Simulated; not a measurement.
**wB97X/6-31G(d) (spherical functions) run of C6H7N (4-methylpyridine)**

Aim: the vertical singlet–triplet gap of C6H7N (4-methylpyridine) at wB97X/6-31G* (spherical functions), from 2 runs. 

Program for the calculation: unnamed code.

48 further runs of the same task are left out: 48 set aside as unsound or not needed. Runs told in other sessions of the task aren't counted.

## 1. The structure to begin with

The species is C6H7N (14 atoms), meant as a singlet with charge 0. SMILES: `Cc1ccncc1`. The coordinates come from a PBE0-D4/def2-TZVP relaxation.

Bond lengths: C1–C2 1.495 Å, C2–C3 1.390 Å, C3–C4 1.386 Å, C4–N5 1.328 Å, N5–C6 1.328 Å, C2–C7 1.390 Å, C6–C7 1.386 Å, C1–H8 1.091 Å, C1–H9 1.094 Å, C1–H10 1.091 Å, C3–H11 1.085 Å, C4–H12 1.087 Å, C6–H13 1.087 Å, C7–H14 1.085 Å. Some angles: C1–C2–C3 121.6°, C1–C2–C7 121.6°, C3–C2–C7 116.7°, C2–C3–C4 119.5°, C3–C4–N5 123.8°, C4–N5–C6 116.7°, N5–C6–C7 123.8°, C2–C7–C6 119.5°, C2–C1–H8 111.4°, C2–C1–H9 110.4°.

## 2. A single-point energy at wB97X/6-31G(d) (spherical functions)

File molecule.yaml:

```yaml
crystal:
  periodic: [false, false, false]
  atoms:
    - {symbol: C, position_ang: [0.541870, -1.232740, 1.488780]}
    - {symbol: C, position_ang: [0.150090, -0.318230, 0.372420]}
    - {symbol: C, position_ang: [-0.655680, -0.749850, -0.674620]}
    - {symbol: C, position_ang: [-1.013820, 0.143300, -1.671650]}
    - {symbol: "N", position_ang: [-0.630010, 1.414730, -1.698780]}
    - {symbol: C, position_ang: [0.142690, 1.825770, -0.699580]}
    - {symbol: C, position_ang: [0.554800, 1.011070, 0.342840]}
    - {symbol: H, position_ang: [0.605970, -2.268320, 1.150840]}
    - {symbol: H, position_ang: [-0.200610, -1.195020, 2.291820]}
    - {symbol: H, position_ang: [1.503460, -0.947210, 1.918320]}
    - {symbol: H, position_ang: [-1.001930, -1.776910, -0.717720]}
    - {symbol: H, position_ang: [-1.642380, -0.185140, -2.495360]}
    - {symbol: H, position_ang: [0.455190, 2.866310, -0.732270]}
    - {symbol: H, position_ang: [1.190340, 1.412240, 1.124970]}
basis:
  gaussian:
    orbitals: 6-31G_st_-spherical.json
total_charge: 0
hamiltonian:
  xc: {name: wB97X}
accuracy: high
output: {orbitals: {seedname: orbitals}}
```

The basis set 6-31G* is read from a file made from the Basis Set Exchange's data (not shown).

Started as:

```console
$ dft run molecule.yaml --threads 1 --pin off --max-ram 3480MiB --events-out events.jsonl --progress --plain --runs-dir runs
```

The program printed:

```text
Warning: RAYON_NUM_THREADS=1 ignored (pool sized by the plan → 1); use --threads N
Functional definition: wB97X
  name "wB97X"
  parameter omega = 0.3/bohr
  parameter cx = 0.157706
  parameter cx1 = 0.726479
  parameter cx2 = 1.04760
  parameter cx3 = -5.70635
  parameter cx4 = 13.2794
  parameter css1 = -4.33879
  parameter css2 = 18.2308
  parameter css3 = -31.7430
  parameter css4 = 17.2901
  parameter cos1 = 2.37031
  parameter cos2 = -11.3995
  parameter cos3 = 6.58405
  parameter cos4 = -3.78132
  exchange = spin_sum(e_x_unif_sr(omega)*poly(b97_u_x, 1 - cx, cx1, cx2, cx3, cx4)) + cx*exact_x_sr(omega)
      + exact_x_lr(omega)
  correlation = spin_sum(e_c_pw_same_spin*poly(b97_u_same, 1, css1, css2, css3, css4))
      + integral(e_c_pw_opposite_spin*poly(b97_u_opposite, 1, cos1, cos2, cos3, cos4))
2824 factors; integrals over basis functions are off by at most 3.2e-9 eV
427 factors; integrals over basis functions are off by at most 2.1e-9 eV
mean field evaluation 1: about -7820.3852 eV, gradient 3.6e1 eV
mean field evaluation 2: about -7822.0912 eV, gradient 2.6e1 eV
mean field evaluation 4: about -7823.5251 eV, gradient 2.0e0 eV
mean field evaluation 8: about -7823.7898 eV, gradient 1.4e-1 eV
mean field evaluation 16: about -7823.7899 eV, gradient 1.8e-4 eV
mean field -7823.78988704 eV, -287.5189751934 hartree, gradient 3.5e-8 eV, S^2 0.000000; 0 other end points of the search recorded, 0 dependent functions left out
reference -7823.78988460 eV, -287.5189751039 hartree; 25, 25 occupied and 87, 87 virtual orbitals, 2824 factors
Total energy: -7823.78988460 eV, -287.5189751039 hartree
```

Run time: 55 s. Hardware: 1 thread of Arm Neoverse V1, shared host; peak memory 0.78 GiB.

## 3. The triplet at the same level

Edit molecule.yaml of step 2 so:

```diff
@@ -20,6 +20,9 @@
     orbitals: 6-31G_st_-spherical.json
-total_charge: 0
 hamiltonian:
   xc: {name: wB97X}
+output:
+  orbitals: {seedname: orbitals}
 accuracy: high
-output: {orbitals: {seedname: orbitals}}
+magnetization:
+  spin_polarized: true
+  initial_magnetization: 2
```

The basis set 6-31G* is read from a file made from the Basis Set Exchange's data (not shown).

Started as:

```console
$ dft run molecule.yaml --threads 1 --pin off --max-ram 3480MiB --events-out events.jsonl --progress --plain --runs-dir runs
```

The program printed, shortened:

```text
Warning: RAYON_NUM_THREADS=1 ignored (pool sized by the plan → 1); use --threads N
[... 2 set-up lines as earlier in the session ...]
[...]
      + exact_x_lr(omega)
[...]
      + integral(e_c_pw_opposite_spin*poly(b97_u_opposite, 1, cos1, cos2, cos3, cos4))
2824 factors; integrals over basis functions are off by at most 3.2e-9 eV
427 factors; integrals over basis functions are off by at most 2.1e-9 eV
[...]
mean field -7819.23047469 eV, -287.3514198800 hartree, gradient 9.9e-8 eV, S^2 2.078473; 12 other end points of the search recorded, 0 dependent functions left out
reference -7819.23047234 eV, -287.3514197937 hartree; 26, 24 occupied and 86, 88 virtual orbitals, 2824 factors
Total energy: -7819.23047234 eV, -287.3514197937 hartree
```

Run time: 5.3 min. Hardware: 1 thread of Arm Neoverse V1, shared host; peak memory 1.3 GiB.

## 4. Outcome

Level: wB97X/6-31G* (spherical functions).

```
                                        quantity          value
                           singlet: total energy  -287.51898 Eh
                            singlet: HOMO energy       -9.53 eV
                            singlet: LUMO energy        1.86 eV
                          singlet: HOMO–LUMO gap       11.39 eV
                           triplet: total energy  -287.35142 Eh
     triplet: HOMO energy (highest over α and β)       -4.91 eV
      triplet: LUMO energy (lowest over α and β)       -2.26 eV
                                   triplet: ⟨S²⟩          2.078
vertical energy of the triplet above the singlet       4.559 eV
```

**Reading.** At this shape the triplet lies 4.56 eV (440 kJ/mol) above the singlet.
